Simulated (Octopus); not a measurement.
**AlNH2ClF (SMILES [NH2][Al]([F])[Cl]), step by step**

We compute a series of 10 runs (PBE, PBEsol) of AlNH2ClF. The setting varied is the box margin, grid spacing. 

Program for the calculation: Octopus 16.4.

6 further runs of the same task are left out: 6 set aside as unsound or not needed.

## Step 1: Starting point

The species is AlNH2ClF (6 atoms), meant as a singlet with charge 0. SMILES: `[NH2][Al]([F])[Cl]`. The shape is that of a PBE0-D4/def2-TZVP optimisation.

Bond lengths: N1–Al2 1.746 Å, Al2–F3 1.641 Å, Al2–Cl4 2.079 Å, N1–H5 1.006 Å, N1–H6 1.006 Å. Angles: N1–Al2–F3 119.8°, N1–Al2–Cl4 121.2°, F3–Al2–Cl4 119.0°, Al2–N1–H5 124.6°, Al2–N1–H6 124.3°, H5–N1–H6 111.1°.

## Step 2: Energy and forces at PBE (scalar, in the pseudopotentials, pseudodojo_lda potentials, box margin 3.5 angstrom, extra states 0, grid spacing 0.17 angstrom, mix field default) (run 1)

The input, geometry.xyz:

```xyz
6

N     -0.119317     0.993250    -0.018117
Al     0.145483    -0.728450     0.099983
F      1.034783    -1.334850     1.338783
Cl    -0.648117    -2.038750    -1.305917
H      0.239283     1.672150     0.632483
H     -0.652117     1.436650    -0.747217
```

Command:

```console
OMP_NUM_THREADS=1 octopus > gs.log
```

Output:

```text
Version                : 16.4
************************** Calculation Mode **************************
Input: [CalculationMode = gs]
Input: [SpinComponents = unpolarized]
******************************* Space ********************************
Octopus will run in 3 dimension(s).
Octopus will treat the system as periodic in 0 dimension(s).
Input: [AllElectronType = no]
Input: [PseudopotentialSet = pseudodojo_lda]
Reading Coordinates from geometry.xyz
****************************** Species *******************************
  Species 'N'
    type             : pseudopotential
    file format      : UPF2
    valence charge   : 5.0
    atomic number    :   7
    form on file     : kleinman-bylander
    lmax             : 1
    llocal           : -1
    projectors per l : 2
    total projectors : 4
    application form : kleinman-bylander
    orbitals         :  4
    bound orbitals   :  4
  Species 'Al'
    type             : pseudopotential
    file format      : UPF2
    valence charge   : 3.0
    atomic number    :  13
    form on file     : kleinman-bylander
    lmax             : 2
    llocal           : -1
    projectors per l : 2
    total projectors : 6
    application form : kleinman-bylander
    orbitals         :  4
    bound orbitals   :  4
  Species 'F'
    type             : pseudopotential
    file format      : UPF2
    valence charge   : 7.0
    atomic number    :   9
    form on file     : kleinman-bylander
    lmax             : 2
    llocal           : -1
    projectors per l : 2
    total projectors : 6
    application form : kleinman-bylander
    orbitals         :  4
    bound orbitals   :  4
  Species 'Cl'
    type             : pseudopotential
    file format      : UPF2
    valence charge   : 7.0
    atomic number    :  17
    form on file     : kleinman-bylander
    lmax             : 2
    llocal           : -1
    projectors per l : 2
    total projectors : 6
    application form : kleinman-bylander
    orbitals         :  4
    bound orbitals   :  4
  Species 'H'
    type             : pseudopotential
    file format      : UPF2
    valence charge   : 1.0
    atomic number    :   1
    form on file     : kleinman-bylander
    lmax             : 1
    llocal           : -1
    projectors per l : 2
    total projectors : 4
    application form : kleinman-bylander
    orbitals         :  1
    bound orbitals   :  1
***************************** Symmetries *****************************
Symmetry elements :
Symmetry group    : C1
Input: [CurvMethod = curv_affine]
Input: [DerivativesStencil = stencil_star]
Input: [SmearingFunction = semiconducting]
Input: [SymmetrizeDensity = no]
******************************* States *******************************
Total electronic charge  =       24.000
Number of states         =       12
States block-size        =        4
************************** Parallelization ***************************
Info: Octopus will run in *serial*
******************************** Grid ********************************
Simulation Box:
  Type = minimum
  Radius  [A] =   3.500
Main mesh:
  Spacing [A] = ( 0.170, 0.170, 0.170)    volume/point [A^3] =      0.00491
  # inner mesh =      89927
  # total mesh =     129557
  Grid Cutoff [eV] =  1301.142306    Grid Cutoff [Ry] =    95.632204
Input: [StatesPack = yes]
** Warning:
**   Unknown XC functional for species 'F'
** Warning:
**   The XCFunctional that you selected does not match the one used
**   to generate the pseudopotentials.
Input: [StatesOrthogonalization = cholesky_serial]
**************************** Theory Level ****************************
Input: [TheoryLevel = kohn_sham]
Exchange-correlation:
  Exchange
    Perdew, Burke & Ernzerhof (GGA)
  Correlation
    Perdew, Burke & Ernzerhof (GGA)
****************************** Hartree *******************************
Input: [DressedOrbitals = no]
The chosen Poisson solver is 'interpolating scaling functions'
Input: [FilterPotentials = filter_TS]
Info: Pseudopotential for N
  Radii for localized parts:
    local part     =  1.2 A
    non-local part =  1.1 A
    orbitals       =  4.2 A
Info: Pseudopotential for Al
  Radii for localized parts:
    local part     =  1.0 A
    non-local part =  1.4 A
    orbitals       =  6.7 A
Info: Pseudopotential for F
  Radii for localized parts:
    local part     =  1.2 A
    non-local part =  1.3 A
    orbitals       =  3.5 A
Info: Pseudopotential for Cl
  Radii for localized parts:
    local part     =  1.2 A
    non-local part =  1.3 A
    orbitals       =  4.2 A
Info: Pseudopotential for H
  Radii for localized parts:
    local part     =  1.0 A
    non-local part =  0.8 A
    orbitals       =  4.6 A
Input: [RelativisticCorrection = non_relativistic]
Input: [DFTULevel = dft_u_none]
Input: [MagneticConstrain = 0]
****************** Approximate memory requirements *******************
Mesh
  global  :       1.0 MiB
  local   :       4.0 MiB
  total   :       4.9 MiB
States
  real    :      11.9 MiB (par_kpoints + par_states + par_domains)
  complex :      23.7 MiB (par_kpoints + par_states + par_domains)
Info: Generating external potential
      done.
Input: [InteractionTiming = timing_exact]
Info: Octopus initialization completed.
Info: Starting calculation mode.
Info: Allocating ground state wave-functions
      Block       1 contains       4 states:       1 -       4
      Block       2 contains       4 states:       5 -       8
      Block       3 contains       4 states:       9 -      12
Info: Ground-state allocation done.
**************************** Eigensolver *****************************
Input: [Eigensolver = cg]
Input: [Preconditioner = pre_filter]
Input: [PreconditionerFilterFactor = 0.5000]
Input: [SubspaceDiagonalization = standard]
Input: [MixField = potential] (what to mix during SCF cycles)
Input: [MixingScheme = broyden]
Info: Mixing uses    4 steps and restarts after   20 steps.
Input: [LCAOStart = lcao_states]
Input: [LCAOScaleFactor = 1.000]
Input: [LCAOMaximumOrbitalRadius = 10.58 A]
Info: Double-precision storage for     6 extra orbitals will be allocated.
Info: Unnormalized total charge =     23.985623
Info: Renormalized total charge =     24.000000
Info: Setting up Hamiltonian.
Info: Performing initial LCAO calculation with     18 orbitals.
Info: Getting Hamiltonian matrix elements.
Eigenvalues [eV]
 #st  Spin   Eigenvalue      Occupation
   1   --   -32.752943       2.000000
   2   --   -25.662475       2.000000
   3   --   -22.127003       2.000000
   4   --   -16.341718       2.000000
   5   --   -15.464093       2.000000
   6   --   -14.760127       2.000000
   7   --   -13.860026       2.000000
   8   --   -13.833446       2.000000
   9   --   -11.690870       2.000000
  10   --   -11.004133       2.000000
  11   --    -9.597698       2.000000
  12   --    -9.584275       2.000000
Info: Ground-state restart information will be written to 'restart/gs'.
Info: SCF using real wavefunctions.
Info: Starting SCF iteration.
*********************** SCF CYCLE ITER #    1 ************************
 etot  = -1.68833739E+03 abs_ev   =  7.61E+00 rel_ev   =  1.90E-02
 ediff =        6.20E+01 abs_dens =  4.71E+00 rel_dens =  1.96E-01
Converged eigenvectors: 0
#  State  Eigenvalue [eV]  Occupation    Error
      1      -32.826614    2.000000   ( 2.6E-02)
      2      -26.388411    2.000000   ( 9.1E-02)
      3      -22.220077    2.000000   ( 2.6E-02)
      4      -17.302078    2.000000   ( 1.1E-01)
      5      -16.010057    2.000000   ( 6.8E-02)
      6      -15.060371    2.000000   ( 5.1E-02)
      7      -13.993816    2.000000   ( 3.3E-02)
      8      -13.978677    2.000000   ( 3.6E-02)
      9      -11.885870    2.000000   ( 4.1E-02)
     10      -11.331001    2.000000   ( 4.3E-02)
     11       -9.757748    2.000000   ( 3.3E-02)
     12       -9.731232    2.000000   ( 3.2E-02)
                                                                     ^
*********************** SCF CYCLE ITER #    2 ************************
 etot  = -1.57604121E+03 abs_ev   =  5.57E+01 rel_ev   =  1.61E-01
 ediff =        4.13E+00 abs_dens =  1.65E+00 rel_dens =  6.89E-02
Converged eigenvectors: 0
#  State  Eigenvalue [eV]  Occupation    Error
      1      -29.853845    2.000000   ( 1.5E-02)
      2      -22.721203    2.000000   ( 2.5E-02)
      3      -21.397330    2.000000   ( 6.1E-03)
      4      -14.094028    2.000000   ( 2.2E-02)
      5      -13.171990    2.000000   ( 2.7E-02)
      6      -12.058840    2.000000   ( 2.4E-02)
      7      -11.288957    2.000000   ( 2.5E-02)
      8      -11.275015    2.000000   ( 2.4E-02)
      9      -10.449112    2.000000   ( 1.0E-02)
     10       -9.120365    2.000000   ( 1.3E-02)
     11       -8.972779    2.000000   ( 7.3E-03)
     12       -8.222558    2.000000   ( 3.9E-02)
                                                                     ^
[eigenvalue tables of the cycles between left out]
*********************** SCF CYCLE ITER #    3 ************************
 etot  = -1.49344474E+03 abs_ev   =  3.58E+01 rel_ev   =  1.16E-01
 ediff =        3.04E+00 abs_dens =  1.21E+00 rel_dens =  5.04E-02
*********************** SCF CYCLE ITER #    4 ************************
 etot  = -1.51293258E+03 abs_ev   =  7.11E+00 rel_ev   =  2.25E-02
 ediff =        7.16E-01 abs_dens =  3.71E-01 rel_dens =  1.55E-02
*********************** SCF CYCLE ITER #    5 ************************
 etot  = -1.50448904E+03 abs_ev   =  6.72E+00 rel_ev   =  2.17E-02
 ediff =        3.10E-01 abs_dens =  8.40E-02 rel_dens =  3.50E-03
*********************** SCF CYCLE ITER #    6 ************************
 etot  = -1.50316544E+03 abs_ev   =  1.39E-01 rel_ev   =  4.50E-04
 ediff =        4.86E-02 abs_dens =  4.66E-02 rel_dens =  1.94E-03
*********************** SCF CYCLE ITER #    7 ************************
 etot  = -1.50410690E+03 abs_ev   =  3.76E-01 rel_ev   =  1.21E-03
 ediff =        3.46E-02 abs_dens =  1.86E-02 rel_dens =  7.75E-04
*********************** SCF CYCLE ITER #    8 ************************
 etot  = -1.50399634E+03 abs_ev   =  1.61E-01 rel_ev   =  5.21E-04
 ediff =        4.06E-03 abs_dens =  1.00E-02 rel_dens =  4.17E-04
*********************** SCF CYCLE ITER #    9 ************************
 etot  = -1.50433703E+03 abs_ev   =  1.89E-01 rel_ev   =  6.10E-04
 ediff =        1.25E-02 abs_dens =  3.94E-03 rel_dens =  1.64E-04
*********************** SCF CYCLE ITER #   10 ************************
 etot  = -1.50432013E+03 abs_ev   =  3.99E-04 rel_ev   =  1.29E-06
 ediff =        6.21E-04 abs_dens =  1.60E-03 rel_dens =  6.65E-05
*********************** SCF CYCLE ITER #   11 ************************
 etot  = -1.50428563E+03 abs_ev   =  1.49E-02 rel_ev   =  4.79E-05
 ediff =        1.27E-03 abs_dens =  6.11E-04 rel_dens =  2.55E-05
*********************** SCF CYCLE ITER #   12 ************************
 etot  = -1.50430986E+03 abs_ev   =  1.36E-02 rel_ev   =  4.38E-05
 ediff =        8.90E-04 abs_dens =  2.75E-04 rel_dens =  1.15E-05
*********************** SCF CYCLE ITER #   13 ************************
 etot  = -1.50430472E+03 abs_ev   =  3.67E-03 rel_ev   =  1.18E-05
 ediff =        1.89E-04 abs_dens =  9.61E-05 rel_dens =  4.00E-06
*********************** SCF CYCLE ITER #   14 ************************
 etot  = -1.50430164E+03 abs_ev   =  1.70E-03 rel_ev   =  5.48E-06
 ediff =        1.13E-04 abs_dens =  4.26E-05 rel_dens =  1.77E-06
*********************** SCF CYCLE ITER #   15 ************************
 etot  = -1.50430249E+03 abs_ev   =  4.16E-04 rel_ev   =  1.34E-06
 ediff =        3.15E-05 abs_dens =  1.33E-05 rel_dens =  5.54E-07
Converged eigenvectors: 0
#  State  Eigenvalue [eV]  Occupation    Error
      1      -28.156621    2.000000   ( 6.0E-07)
      2      -20.799481    2.000000   ( 5.9E-07)
      3      -20.277529    2.000000   ( 6.8E-07)
      4      -12.262779    2.000000   ( 8.6E-07)
      5      -11.613064    2.000000   ( 4.8E-07)
      6      -10.326508    2.000000   ( 4.3E-07)
      7       -9.864921    2.000000   ( 2.3E-07)
      8       -9.755626    2.000000   ( 1.0E-07)
      9       -9.178460    2.000000   ( 1.0E-06)
     10       -8.176768    2.000000   ( 1.7E-07)
     11       -7.982685    2.000000   ( 7.7E-07)
     12       -6.636084    2.000000   ( 2.5E-07)
                                                                     ^
*********************** SCF CYCLE ITER #   16 ************************
 etot  = -1.50430267E+03 abs_ev   =  3.89E-05 rel_ev   =  1.25E-07
 ediff =        6.64E-06 abs_dens =  6.32E-06 rel_dens =  2.63E-07
Converged eigenvectors: 0
#  State  Eigenvalue [eV]  Occupation    Error
      1      -28.156616    2.000000   ( 4.8E-07)
      2      -20.799495    2.000000   ( 4.3E-07)
      3      -20.277528    2.000000   ( 4.9E-07)
      4      -12.262793    2.000000   ( 3.2E-07)
      5      -11.613062    2.000000   ( 3.9E-07)
      6      -10.326508    2.000000   ( 2.3E-07)
      7       -9.864916    2.000000   ( 9.5E-08)
      8       -9.755621    2.000000   ( 1.1E-07)
      9       -9.178458    2.000000   ( 6.1E-07)
     10       -8.176766    2.000000   ( 9.8E-08)
     11       -7.982683    2.000000   ( 5.3E-07)
     12       -6.636098    2.000000   ( 1.9E-07)
                                                                     ^
Info: SCF converged in   16 iterations
** Warning:
**   Some of the states are not fully converged!
Info: Number of matrix-vector products:       2691
Octopus emitted 3 warnings.
```

Run time: 12 s. Hardware: 1 thread of Intel Xeon 6975P-C (Granite Rapids), shared host; peak memory 0.11 GiB.

(Part 1 of 4 ends here.)
